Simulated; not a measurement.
# ZnPtC4N4: from a guess to a relaxed structure

Aim: relax a trial structure of ZnPtC4N4 and see where it ends.

Program: an electronic-structure code. Level of theory: DFT PBE, scalar-relativistic, plane waves, PAW. These are calculated values, not measurements.

## (1) The starting structure

It takes space group P-43m (No. 215, cubic). The conventional cell has a = 5.883 Å, b = 5.883 Å, c = 5.883 Å, α = 90.00°, β = 90.00°, γ = 90.00°. Zn (site symmetry -43m) is surrounded by 4 N at 2.01 Å. Pt (site symmetry -43m) has 4 C at 1.92 Å in its first shell of neighbours. C (site symmetry 3m) is surrounded by 1 N at 1.17 Å and 1 Pt at 1.92 Å. N (site symmetry 3m) is surrounded by 1 C at 1.17 Å and 1 Zn at 2.01 Å.

As a file:

```xyz
10
Lattice="5.8826 0.0000 0.0000 0.0000 5.8826 0.0000 0.0000 0.0000 5.8826" Properties=species:S:1:pos:R:3 pbc="T T T"
Zn    2.9413    2.9413    2.9413
Pt    0.0000    0.0000    0.0000
C     1.1068    1.1068    1.1068
C     1.1068    4.7758    4.7758
C     4.7758    1.1068    4.7758
C     4.7758    4.7758    1.1068
N     1.7823    1.7823    1.7823
N     1.7823    4.1003    4.1003
N     4.1003    1.7823    4.1003
N     4.1003    4.1003    1.7823
```

A structure generator made this guess: two interpenetrating cyanide-bridged diamond nets (P-43m, No. 215). The dimensions are guesses.

## (2) The guess as it stands, on a coarse mesh

The input, input.yaml:

```yaml
crystal:
  lattice:
    - [5.88262189, 0.0, 0.0]
    - [0.0, 5.88262189, 0.0]
    - [0.0, 0.0, 5.88262189]
  atoms:
    - { symbol: Zn, position: [0.5, 0.5, 0.5] }
    - { symbol: Pt, position: [0.0, 0.0, 0.0] }
    - { symbol: C, position: [0.18814408, 0.18814408, 0.18814408] }
    - { symbol: C, position: [0.18814408, 0.81185592, 0.81185592] }
    - { symbol: C, position: [0.81185592, 0.18814408, 0.81185592] }
    - { symbol: C, position: [0.81185592, 0.81185592, 0.18814408] }
    - { symbol: "N", position: [0.3029738, 0.3029738, 0.3029738] }
    - { symbol: "N", position: [0.3029738, 0.6970262, 0.6970262] }
    - { symbol: "N", position: [0.6970262, 0.3029738, 0.6970262] }
    - { symbol: "N", position: [0.6970262, 0.6970262, 0.3029738] }
basis:
  ecutwfc: 420
kpoints:
  mp_grid: { grid: [4, 4, 4] }
hamiltonian:
  xc: pbe
scf:
  occupations: { method: gaussian, width: 0.1 }
  lower_state_search: "off"
output:
  forces: true
  stress: true
  eigenvalues: true
```

Started as:

```
$ dft run input.yaml --threads 1 --pin off --max-ram 2560MiB --backend cpu --events-out ev --progress --plain --runs-dir out
```

What it wrote, shortened:

```text
Warning: RAYON_NUM_THREADS=1 ignored (pool sized by the plan → 1); use --threads N
[...]
Pseudopotentials: kind: paw
Pseudopotential: Zn, paw, valence charge 12, recommended cutoff 420 eV (normal), Zn.paw
Pseudopotential: Pt, paw, valence charge 18, recommended cutoff 420 eV (normal), Pt.paw
Pseudopotential: C, paw, valence charge 4, recommended cutoff 420 eV (normal), C.paw
Pseudopotential: N, paw, valence charge 5, recommended cutoff 420 eV (normal), N.paw
Functional definition: PBE
[...]
Crystal: 10 atoms, lattice volume = 203.570 Å³
Basis set: ecut = 420 eV, 3911 PW (Γ), exchange–correlation on 80×80×80 points (8 copies of the dense FFT grid, shifted against one another)
[...]
Entropy (-TS):   -0.101525 eV (-10.152 meV/atom)
Fermi energy:    1.117629 eV
[...]
--- Forces (eV/Å), atoms counted from 1 ---
  atom   1  Zn    -0.00000000     0.00000000    -0.00000000
  atom   2  Pt    -0.00000000    -0.00000000     0.00000000
  atom   3  C      0.64045869     0.64045869     0.64045869
  atom   4  C      0.64045869    -0.64045869    -0.64045869
  atom   5  C     -0.64045869     0.64045869    -0.64045869
  atom   6  C     -0.64045869    -0.64045869     0.64045869
  atom   7  N      0.58462924     0.58462924     0.58462924
  atom   8  N      0.58462924    -0.58462924    -0.58462924
[...]
--- Stress (GPa, compression-positive) ---
        2.873338       0.000000      -0.000000
        0.000000       2.873338       0.000000
       -0.000000       0.000000       2.873338
  P = ⅓ Tr σ = 2.8733 GPa (28.733 kbar)
--- Band table (eV; the first three rows and the last of 10) ---
[...]
```

It took 2.9 s on 1 thread of AMD EPYC 9R45 (Zen 5), shared host; peak memory 0.48 GiB.

The probe gives pressure 2.9 GPa, largest force 1.11 eV/Å, gap on this mesh none (metal). A cheap, loose relaxation comes first.

## (3) Spin check on a coarse mesh

Changes to input.yaml since step 2:

```diff
@@ -7,3 +7,3 @@
     - { symbol: Zn, position: [0.5, 0.5, 0.5] }
-    - { symbol: Pt, position: [0.0, 0.0, 0.0] }
+    - { symbol: Pt, position: [0.0, 0.0, 0.0], spin: 1.0 }
     - { symbol: C, position: [0.18814408, 0.18814408, 0.18814408] }
@@ -29 +29,4 @@
   eigenvalues: true
+  populations: true
+magnetization:
+  spin_polarized: true
```

Started as:

```
$ dft run input.yaml --threads 1 --pin off --max-ram 2560MiB --backend cpu --events-out ev --progress --plain --runs-dir out
```

What it wrote, shortened:

```text
[...]
SCF converged after 17 iterations
Magnetization: 2.0000 μB (34.0000 up, 32.0000 down)
Absolute magnetization: 2.0170 μB (∫|ρ↑−ρ↓|, with the PAW one-centre terms)
Spin contamination: 0.0019 ħ² per cell (⟨S²⟩ above its minimum at these occupations)
[...]
Free energy (F): -18376.660493 eV
[...]
E sigma→0 (E₀):  -18376.634483 eV
Entropy (-TS):   -0.052019 eV (-5.202 meV/atom)
Fermi energy:    1.287950 eV
[...]
--- Löwdin populations: 10 sites ---
  site symbol       q [e]    m [muB]
     0     Zn     10.5109     0.0127
     1     Pt     16.8175     0.7228
     2      C      4.1098     0.1549
     3      C      4.1098     0.1549
     4      C      4.1098     0.1549
     5      C      4.1098     0.1549
     6      N      5.3723     0.1337
     7      N      5.3723     0.1337
     8      N      5.3723     0.1337
     9      N      5.3723     0.1337
  spilling = 0.011265 (of n_electrons = 66.000000)
```

Wall time 8.9 s (1 thread of AMD EPYC 9R45 (Zen 5), shared host); peak memory 0.54 GiB.

Site by site:

```csv
atom,moment in the atom's sphere (μB),Löwdin electrons
Zn1,0.01,10.51
Pt2,0.48,16.82
C3,0.02,4.11
C4,0.02,4.11
C5,0.02,4.11
C6,0.02,4.11
N7,0.05,5.37
N8,0.05,5.37
N9,0.05,5.37
N10,0.05,5.37
```

The Löwdin counts miss 0.74 of the 66 electrons, which the atomic orbitals do not span, so they are no charges.

The same cell is solved with trial moments on Pt. The largest site moment that stays is 0.48 μB and the cell's total 2.00 μB. The workflow keeps spin only above 0.25 μB on a site, so spin is kept from here on.

## (4) A loose first relaxation

Changes to input.yaml since step 3:

```diff
@@ -32 +32,6 @@
   spin_polarized: true
+relax:
+  adjacent_minimum: "off"
+  f_tol: 0.04
+  max_steps: 70
+  cell: { stress_tol: 0.4 }
```

Started as:

```
$ dft run input.yaml --threads 1 --pin off --max-ram 2560MiB --backend cpu --events-out ev --progress --plain --runs-dir out
```

What it wrote:

```text
Warning: RAYON_NUM_THREADS=1 ignored (pool sized by the plan → 1); use --threads N
Engine: dft, x86_64-unknown-linux-gnu
Pseudopotentials: kind: paw
Pseudopotential: Zn, paw, valence charge 12, recommended cutoff 420 eV (normal), Zn.paw
Pseudopotential: Pt, paw, valence charge 18, recommended cutoff 420 eV (normal), Pt.paw
Pseudopotential: C, paw, valence charge 4, recommended cutoff 420 eV (normal), C.paw
Pseudopotential: N, paw, valence charge 5, recommended cutoff 420 eV (normal), N.paw
Functional definition: PBE
  parameter kappa = 0.804
  parameter beta = 0.06672455060314922
  exchange = pbe_x(kappa = kappa, mu = beta*pi^2/3)
  correlation = pbe_c(beta = beta)
Crystal: 10 atoms, lattice volume = 203.570 Å³
Basis set: ecut = 420 eV, 3911 PW (Γ), exchange–correlation on 80×80×80 points (8 copies of the dense FFT grid, shifted against one another)
Bands: 44, of which v1, the nominal top of the filled ones, is band 33 counted from 1 (32 counted from 0)
Symmetry: 24 space group operations
Space group: P-43m (ITA 215), of the structure as read, at distance tolerance 5.9e-5 Å
Magnetic group: BNS 215.70 (UNI 1572), of the structure as read, at distance tolerance 5.9e-5 Å
k-points: 10 of 64 (time reversal used)
Non-local potential: Zn, projectors of the file, l = 0: 2, l = 1: 2, l = 2: 3, l = 3: 1
Non-local potential: Pt, projectors of the file, l = 0: 3, l = 1: 2, l = 2: 2, l = 3: 1
Non-local potential: C, projectors of the file, l = 0: 2, l = 1: 2, l = 2: 1
Non-local potential: N, projectors of the file, l = 0: 2, l = 1: 2, l = 2: 1
PAW form: soft (Blöchl's): semilocal exchange-correlation on the pseudo side does not see the compensation charge
PAW one-centre angular grid: Zn, 590 points (default); XC on 64 Gauss nodes
PAW one-centre angular grid: Pt, 590 points (default); XC on 64 Gauss nodes
PAW one-centre angular grid: C, 110 points (default); XC on 64 Gauss nodes
PAW one-centre angular grid: N, 110 points (default); XC on 64 Gauss nodes
Initial density: superposition of atomic densities (chi_scale 0.1, normalization cell, long waves kept (reshape's long-wave potential 0.17 eV rms))
Starting moments: Σ|m| = 1 μB on 1 of 10 sites
Initial wavefunctions: pseudopotential atomic-orbital guess
Functional: x = pbe(κ = 0.804, μ = 0.2195149727645171), c = pbe(β = 0.06672455060314922)
SCF iter   1: F=—  HF=-18385.805970 eV  |F-HF|=—  |Δ(HF+E_count)|=         —  Δρ=6.79e-2 (↑6.79e-2 ↓6.09e-2)  dr2=4.43e1  dr2_m=1.70e-1  M=1.903 μB ∫|m|=1.903 μB  β_m=0.30  ethr=3.10e-3  ⟨swp⟩=6.2  Hψ=3632  notcnv=0
preconditioner: auto → none  [metal: Δε(μ)=0.034 eV  Ē_g=12.567 eV  σ=0.100 eV  W_gap=0.19  n_scr=32 (ndim 8)  ℏωp=19.8 eV  f_vac=0.244  D(μ)=12.75/eV (n_scr^D=122)  sad-step TF]
SCF iter   2: F=—  HF=-18379.008197 eV  |F-HF|=—  |Δ(HF+E_count)|=    6.80e0  Δρ=3.35e-2 (↑3.35e-2 ↓3.17e-2)  dr2=7.89e0  dr2_m=9.48e-2  M=1.995 μB ∫|m|=1.996 μB  β_m=0.30  ethr=3.10e-3  ⟨swp⟩=3.0  Hψ=2058  notcnv=0  defer=20
SCF iter   3: F=—  HF=-18376.990947 eV  |F-HF|=—  |Δ(HF+E_count)|=    2.02e0  Δρ=1.48e-2 (↑1.48e-2 ↓1.44e-2)  dr2=1.28e0  dr2_m=5.68e-2  M=1.999 μB ∫|m|=1.999 μB  β_m=0.30  ethr=3.10e-3  ⟨swp⟩=2.1  Hψ=1838  notcnv=0  defer=20
SCF iter   4: F=—  HF=-18376.632088 eV  |F-HF|=—  |Δ(HF+E_count)|=   3.59e-1  Δρ=8.67e-3 (↑5.28e-3 ↓8.67e-3)  dr2=1.14e-1  dr2_m=3.76e-2  M=1.999 μB ∫|m|=2.000 μB  β_m=0.30  ethr=1.93e-3  ⟨swp⟩=2.8  Hψ=1712  notcnv=0  defer=21
SCF iter   5: F=—  HF=-18376.639950 eV  |F-HF|=—  |Δ(HF+E_count)|=   7.86e-3  Δρ=4.02e-3 (↑3.27e-3 ↓4.02e-3)  dr2=9.97e-3  dr2_m=2.17e-2  M=2.000 μB ∫|m|=2.002 μB  β_m=0.30  ethr=1.73e-4  ⟨swp⟩=2.0  Hψ=1801  notcnv=0  defer=25
SCF iter   6: F=—  HF=-18376.648715 eV  |F-HF|=—  |Δ(HF+E_count)|=   8.76e-3  Δρ=2.89e-3 (↑2.46e-3 ↓2.89e-3)  dr2=3.79e-3  dr2_m=1.21e-2  M=2.000 μB ∫|m|=2.004 μB  β_m=0.30  ethr=1.51e-5  ⟨swp⟩=2.5  Hψ=1351  notcnv=0  defer=25
SCF iter   7: F=—  HF=-18376.654801 eV  |F-HF|=—  |Δ(HF+E_count)|=   6.09e-3  Δρ=2.00e-3 (↑2.00e-3 ↓1.85e-3)  dr2=7.92e-4  dr2_m=6.64e-3  M=2.000 μB ∫|m|=2.005 μB  β_m=0.30  ethr=5.74e-6  ⟨swp⟩=2.0  Hψ=1346  notcnv=0  defer=25
SCF iter   8: F=—  HF=-18376.657346 eV  |F-HF|=—  |Δ(HF+E_count)|=   2.55e-3  Δρ=1.45e-3 (↑1.40e-3 ↓1.45e-3)  dr2=4.12e-5  dr2_m=3.77e-3  M=2.000 μB ∫|m|=2.007 μB  β_m=0.30  ethr=1.20e-6  ⟨swp⟩=2.0  Hψ=1528  notcnv=0  defer=25
Mixer restart at iter 8: flushing history
spin-set hold released at iteration 8 (site moments contracting): the magnetisation degrees of freedom join the quasi-Newton model from the next iteration; the mixer history was flushed
SCF iter   9: F=—  HF=-18376.658586 eV  |F-HF|=—  |Δ(HF+E_count)|=   1.24e-3  Δρ=1.08e-3 (↑1.08e-3 ↓1.07e-3)  dr2=2.48e-5  dr2_m=2.14e-3  M=2.000 μB ∫|m|=2.008 μB  β_m=0.65  ethr=6.24e-8  ⟨swp⟩=2.0  Hψ=1539  notcnv=0  defer=25
SCF iter  10: F=—  HF=-18376.660507 eV  |F-HF|=—  |Δ(HF+E_count)|=   1.92e-3  Δρ=4.01e-4 (↑2.25e-4 ↓4.01e-4)  dr2=1.50e-3  dr2_m=2.66e-5  M=2.000 μB ∫|m|=2.012 μB  β_m=0.45  ethr=3.75e-8  ⟨swp⟩=3.4  Hψ=2365  notcnv=0  defer=25
SCF iter  11: F=—  HF=-18376.660255 eV  |F-HF|=—  |Δ(HF+E_count)|=   2.52e-4  Δρ=1.41e-4 (↑1.41e-4 ↓8.32e-5)  dr2=2.71e-5  dr2_m=2.09e-5  M=2.000 μB ∫|m|=2.013 μB  β_m=0.52  ethr=3.75e-8  ⟨swp⟩=3.0  Hψ=2036  notcnv=0  defer=25
SCF iter  12: F=—  HF=-18376.660484 eV  |F-HF|=—  |Δ(HF+E_count)|=   2.28e-4  Δρ=9.63e-5 (↑5.16e-5 ↓9.63e-5)  dr2=1.03e-5  dr2_m=9.35e-6  M=2.000 μB ∫|m|=2.013 μB  β_m=0.55  ethr=3.75e-8  ⟨swp⟩=2.0  Hψ=1362  notcnv=0  defer=25
SCF iter  13: F=—  HF=-18376.660490 eV  |F-HF|=—  |Δ(HF+E_count)|=   6.34e-6  Δρ=4.64e-5 (↑4.64e-5 ↓2.44e-5)  dr2=1.69e-6  dr2_m=2.28e-6  M=2.000 μB ∫|m|=2.014 μB  β_m=0.63  ethr=1.57e-8  ⟨swp⟩=2.0  Hψ=1395  notcnv=0  defer=25
SCF iter  14: F=—  HF=-18376.660493 eV  |F-HF|=—  |Δ(HF+E_count)|=   2.71e-6  Δρ=2.25e-5 (↑1.21e-5 ↓2.25e-5)  dr2=1.35e-6  dr2_m=2.56e-7  M=2.000 μB ∫|m|=2.014 μB  β_m=0.51  ethr=2.56e-9  ⟨swp⟩=2.2  Hψ=1443  notcnv=0  defer=25
iter 15 did not close the SCF: its close was put off for a magnetic moment that had not settled (scf_convergence_deferred on its scf_iter line)
SCF iter  15: F=-18376.660492 eV  HF=-18376.660492 eV  |F-HF|=4.59e-8  |Δ(HF+E_count)|=   2.50e-7  Δρ=6.75e-6 (↑6.43e-6 ↓6.75e-6)  dr2=1.37e-8  dr2_m=7.58e-8  M=2.000 μB ∫|m|=2.014 μB  β_m=0.67  ethr=1.52e-10  ⟨swp⟩=10.1  Hψ=4235  notcnv=0
iter 16 did not close the SCF: its close was put off for a magnetic moment that had not settled (scf_convergence_deferred on its scf_iter line)
SCF iter  16: F=-18376.660493 eV  HF=-18376.660493 eV  |F-HF|=3.57e-9  |Δ(HF+E_count)|=   7.09e-8  Δρ=1.97e-6 (↑1.40e-6 ↓1.97e-6)  dr2=7.91e-9  dr2_m=3.70e-9  M=2.000 μB ∫|m|=2.014 μB  β_m=0.61  ethr=2.07e-11  ⟨swp⟩=2.0  Hψ=2807  notcnv=0
SCF iter  17: F=-18376.660493 eV  HF=-18376.660493 eV  |F-HF|=1.60e-10  |Δ(HF+E_count)|=   1.03e-9  Δρ=3.96e-7 (↑3.82e-7 ↓3.96e-7)  dr2=4.80e-11  dr2_m=2.69e-10  M=2.000 μB ∫|m|=2.014 μB  ethr=1.20e-11  ⟨swp⟩=1.0  Hψ=2402  notcnv=0
SCF 1 converged in 17 iterations: F = -18376.660493 eV  dr2 = 4.80e-11
relax step   1: F+E_penalty+E_count = -18376.66049251 eV  Δ(F+E_penalty+E_count) = +0.000e0 eV  max|allowed force component| = 7.736e-1 eV/Å  Δτ_max = 0.0000 Å  P = +2.969 GPa  Ω = 203.570 Å³  (17 SCF iters, dr2 threshold 1.00e-7 eV, accepted)
[... 21 lines left out ...]
relax step   2: F+E_penalty+E_count = -18376.94723722 eV  Δ(F+E_penalty+E_count) = -2.867e-1 eV  max|allowed force component| = 3.953e-1 eV/Å  Δτ_max = 0.0455 Å  P = +0.309 GPa  Ω = 208.072 Å³  energy of the carried Pulay correction = -8.622e-3 eV  (11 SCF iters, dr2 threshold 1.00e-6 eV, accepted)
[... 16 lines left out ...]
relax step   3: F+E_penalty+E_count = -18376.98624623 eV  Δ(F+E_penalty+E_count) = -3.901e-2 eV  max|allowed force component| = 8.150e-2 eV/Å  Δτ_max = 0.0240 Å  P = +0.073 GPa  Ω = 208.623 Å³  energy of the carried Pulay correction = -9.664e-3 eV  (10 SCF iters, dr2 threshold 1.00e-6 eV, accepted)
[... 16 lines left out ...]
relax step   4: F+E_penalty+E_count = -18376.98672698 eV  Δ(F+E_penalty+E_count) = -4.808e-4 eV  max|allowed force component| = 4.269e-3 eV/Å  Δτ_max = 0.0042 Å  P = +0.028 GPa  Ω = 208.956 Å³  energy of the carried Pulay correction = -1.029e-2 eV  (9 SCF iters, dr2 threshold 4.15e-7 eV, accepted)
[... 10 lines left out ...]
relax step   5: F+E_penalty+E_count = -18376.99799665 eV  Δ(F+E_penalty+E_count) = -1.127e-2 eV  max|allowed force component| = 4.779e-3 eV/Å  Δτ_max = 0.0000 Å  P = +0.107 GPa  Ω = 208.956 Å³  stress off target by 1.07e-1 GPa  SCF on the basis re-selected at this cell (its energy is not comparable with the rows above)  (6 SCF iters)
basis re-selected at this cell: Δ(F+E_penalty+E_count) = -1.127e-2 eV, ΔP = +0.079 GPa vs the last step (what re-selecting the basis moved, of the pressure what is left beyond the Pulay correction that the steps carried, after the strain that the cell walked since its last selection, with what the two solves' SCF thresholds leave and, on support functions, any second-order correction that the steps lacked; it is no measure of the basis error at this ecutwfc). This SCF's stress stands 1.07e-1 GPa from its target on what of the cell is left free (relax.cell.stress_tol is 4.00e-1 GPa) and its largest allowed force component is 4.78e-3 eV/Å (relax.f_tol is 4.00e-2 eV/Å): within both
SCF converged after 6 iterations
Magnetization: 2.0000 μB (34.0000 up, 32.0000 down)
Absolute magnetization: 2.0067 μB (∫|ρ↑−ρ↓|, with the PAW one-centre terms)
Spin contamination: 0.0021 ħ² per cell (⟨S²⟩ above its minimum at these occupations)
Per-site moments (μB) at R_I (Å): [(0.014691111002610627, 0.808825253696716), (0.6155371906833842, 0.8283362609829952), (0.02538621788965386, 0.48269365113964746), (0.02538621788965382, 0.4826936511396471), (0.025386217889653808, 0.4826936511396471), (0.025386217889653773, 0.4826936511396471), (0.04119747093586523, 0.48269365113964746), (0.041197470935865135, 0.4826936511396471), (0.04119747093586512, 0.4826936511396471), (0.04119747093586515, 0.4826936511396471)]
Free energy (F): -18376.997997 eV
Harris-Foulkes:  -18376.997996 eV  (|F-HF|=4.16e-7)
Internal energy: -18376.943590 eV  (E = F + TS)
E sigma→0 (E₀):  -18376.970793 eV
Entropy (-TS):   -0.054407 eV (-5.441 meV/atom)
Fermi energy:    1.044719 eV
--- Per-component energies (eV) ---
  E_band       = -821.189522
  E_kinetic    = 1617.723889
  E_local      = -8338.853799  (includes V_loc(G=0)·N_el)
  E_nonlocal   = 1115.105803
  E_hartree    = 3225.051076
  E_xc         = -814.750685
  E_vxc        = -874.909188  (∫ρ·V_xc dr)
  E_paw        = -12189.173910  (= ΣΔE_a)
  E_vpaw       = -790.359631  (= ΣTr[D̂ρ^β])
  E_aug_tail   = 0.000295  (compensation charges beyond the density's cutoff)
  E_ewald      = -2992.046258
  E_smearing   = -0.054407  (= −TS)
  E_closure    = 0.000000  (closes the sum)
  Σ components = -18376.997997   (vs F -18376.997997, Δ=0.00e0)
--- Forces (eV/Å), atoms counted from 1 ---
  atom   1  Zn     0.00000000     0.00000000    -0.00000000
  atom   2  Pt    -0.00000000     0.00000000     0.00000000
  atom   3  C      0.00477918     0.00477918     0.00477918
  atom   4  C      0.00477918    -0.00477918    -0.00477918
  atom   5  C     -0.00477918     0.00477918    -0.00477918
  atom   6  C     -0.00477918    -0.00477918     0.00477918
  atom   7  N     -0.00248079    -0.00248079    -0.00248079
  atom   8  N     -0.00248079     0.00248079     0.00248079
  atom   9  N      0.00248079    -0.00248079     0.00248079
  atom  10  N      0.00248079     0.00248079    -0.00248079
  max |Σ_I F_I| component: 2.21e-17 eV/Å
--- Stress (GPa, compression-positive) ---
        0.107223      -0.000000      -0.000000
       -0.000000       0.107223      -0.000000
       -0.000000      -0.000000       0.107223
  P = ⅓ Tr σ = 0.1072 GPa (1.072 kbar)
--- Band table (eV; the first three rows and the last of 20) ---
  k-point 0 ↑: bands = ["-98.2641", "-52.5032", "-52.5032", "-52.5032", "-16.5006", "-16.3634", "-16.3634", "-16.3634", "-7.7545", "-6.8679", "-6.8679", "-6.8679", "-5.8167", "-5.4670", "-5.4670", "-5.4670", "-4.8654", "-4.8654", "-3.5892", "-3.5892", "-3.4567", "-3.4567", "-3.4567", "-2.3250", "-2.3250", "-2.3250", "-2.0299", "-2.0299", "-2.0299", "-1.3077", "-1.3077", "0.2685", "0.2685", "0.2685", "5.5961", "5.5961", "5.5961", "6.1928", "6.1928", "6.3335", "6.3335", "6.3335", "6.4475", "8.0622"]
[... 3 lines left out ...]
--- Relaxed structure (4 steps of the walk, 4 accepted, 1 SCFs on fresh bases) ---
  F+E_penalty+E_count = -18376.99799665 eV   max|allowed force component| = 4.779e-3 eV/Å   (the final SCF, on the basis selected at the relaxed cell)
  cell:  # Å, volume = 208.9560 Å³
    - [5.934055518200365, 1.2839532962581572e-34, -2.8567960841743996e-33]
    - [-6.2592723192585165e-34, 5.934055518200365, -1.0391996991589458e-33]
    - [-2.0382758578098244e-33, -1.5527810176622086e-33, 5.934055518200365]
  atoms:
    - { symbol: Zn, position: [0.5, 0.5, 0.5] }
    - { symbol: Pt, position: [3.68611885230437e-21, -1.511308729444981e-19, -1.4375863523988846e-19] }
    - { symbol: C, position: [0.19537567338069287, 0.19537567338069287, 0.19537567338069287] }
    - { symbol: C, position: [0.19537567338069287, 0.8046243266193072, 0.8046243266193072] }
    - { symbol: C, position: [0.8046243266193072, 0.19537567338069287, 0.8046243266193072] }
    - { symbol: C, position: [0.8046243266193072, 0.8046243266193072, 0.19537567338069287] }
    - { symbol: N, position: [0.3092262936783957, 0.3092262936783957, 0.3092262936783957] }
    - { symbol: N, position: [0.3092262936783957, 0.6907737063216043, 0.6907737063216043] }
    - { symbol: N, position: [0.6907737063216043, 0.3092262936783957, 0.6907737063216043] }
    - { symbol: N, position: [0.6907737063216043, 0.6907737063216043, 0.3092262936783957] }
--- Löwdin populations: 10 sites ---
  site symbol       q [e]    m [muB]
     0     Zn     10.4948     0.0135
     1     Pt     16.9094     0.8598
     2      C      4.0939     0.1608
     3      C      4.0939     0.1608
     4      C      4.0939     0.1608
     5      C      4.0939     0.1608
     6      N      5.3734     0.0951
     7      N      5.3734     0.0951
     8      N      5.3734     0.0951
     9      N      5.3734     0.0951
  spilling = 0.011007 (of n_electrons = 66.000000)
```

It took 33 s on 1 thread of AMD EPYC 9R45 (Zen 5), shared host; peak memory 0.57 GiB.

The steps of the relaxation:

| step | E - E(step 1) (eV/cell) | largest force component (eV/Å) | pressure (GPa) | volume (Å³) |
| --- | --- | --- | --- | --- |
| 1 | 0.0000 | 0.7736 | 2.97 | 203.57 |
| 2 | -0.2867 | 0.3953 | 0.31 | 208.07 |
| 3 | -0.3258 | 0.0815 | 0.07 | 208.62 |
| 4 | -0.3262 | 0.0043 | 0.03 | 208.96 |
| 5 | -0.3375 | 0.0048 | 0.11 | 208.96 |

Step 1 is the start. Step 5 repeats the geometry before it on a plane-wave basis chosen anew for that cell, so its energy need not be comparable with the rows above.

|  | before | after | change |
| --- | --- | --- | --- |
| a (Å) | 5.883 | 5.934 | +0.9 % |
| b (Å) | 5.883 | 5.934 | +0.9 % |
| c (Å) | 5.883 | 5.934 | +0.9 % |
| volume (Å³/atom) | 20.36 | 20.90 | +2.6 % |
| shortest distance (Å) | 1.170 | 1.170 | 0.0 % |
| space group (0.01 Å) | P-43m | P-43m | same |

Forces and stress were held to the start's 24 operations: a distortion of lower symmetry was not tested.

Per atom:

```csv
atom,moment in the atom's sphere (μB),Löwdin electrons
Zn1,0.01,10.49
Pt2,0.62,16.91
C3,0.03,4.09
C4,0.03,4.09
C5,0.03,4.09
C6,0.03,4.09
N7,0.04,5.37
N8,0.04,5.37
N9,0.04,5.37
N10,0.04,5.37
```

The Löwdin counts miss 0.73 of the 66 electrons, which the atomic orbitals do not span, so they are no charges.

(Continued in part 2 of 3.)
